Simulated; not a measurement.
# Relaxation of SnSbTe3, part 2 of 2

Aim: in SnSbTe3, a borrowed structure type, volume estimated, relax cell and atoms at 20 GPa, then read levels, charges and fields where it ends.

DFT, r2SCAN, no spin polarisation, plane waves, PAW. Relaxing cell and atoms at 20 GPa. The steps go on from the part before.

**7. Summary of results**

What follows sums up all 2 parts.

| quantity | value |
| --- | --- |
| moves | 7 |
| largest move | 0.43 Å (Te) |
| space group (0.01 Å), before / after | R-3 / R-3 |
| cell | a = 6.658 Å, b = 6.658 Å, c = 7.616 Å, α = 64.08°, β = 115.92°, γ = 120.00° |
| volume | 25.24 Å³/atom (-21.5 %) |
| pressure at the end | 20.01 GPa |
| character | metal |
| density of states, mean within 0.25 eV of the Fermi level | 2.2 per eV per cell |
| Bader charges | Te -0.33, Sb +0.51, Sn +0.49 e |

What this shows: The volume shrank by 21.5 %, and the largest move of an atom is 0.43 Å apart from the change of the cell. With 6 symmetry operations imposed, the end may be a saddle point towards distortions that break them. By Bader's partition Sb gives up most (+0.51 e) and Te takes most (-0.33 e).

The run behind this (10 atoms in its input) needed 6.5 min of wall time on 2 threads of Arm Neoverse V1, with a peak memory of 1.6 GiB. Launch command: `dft run input.yaml --threads 2 --pin off --max-ram 2560MiB --backend cpu --events-out ev --progress --plain --runs-dir out`. The host was shared with other jobs. The program was a development build.
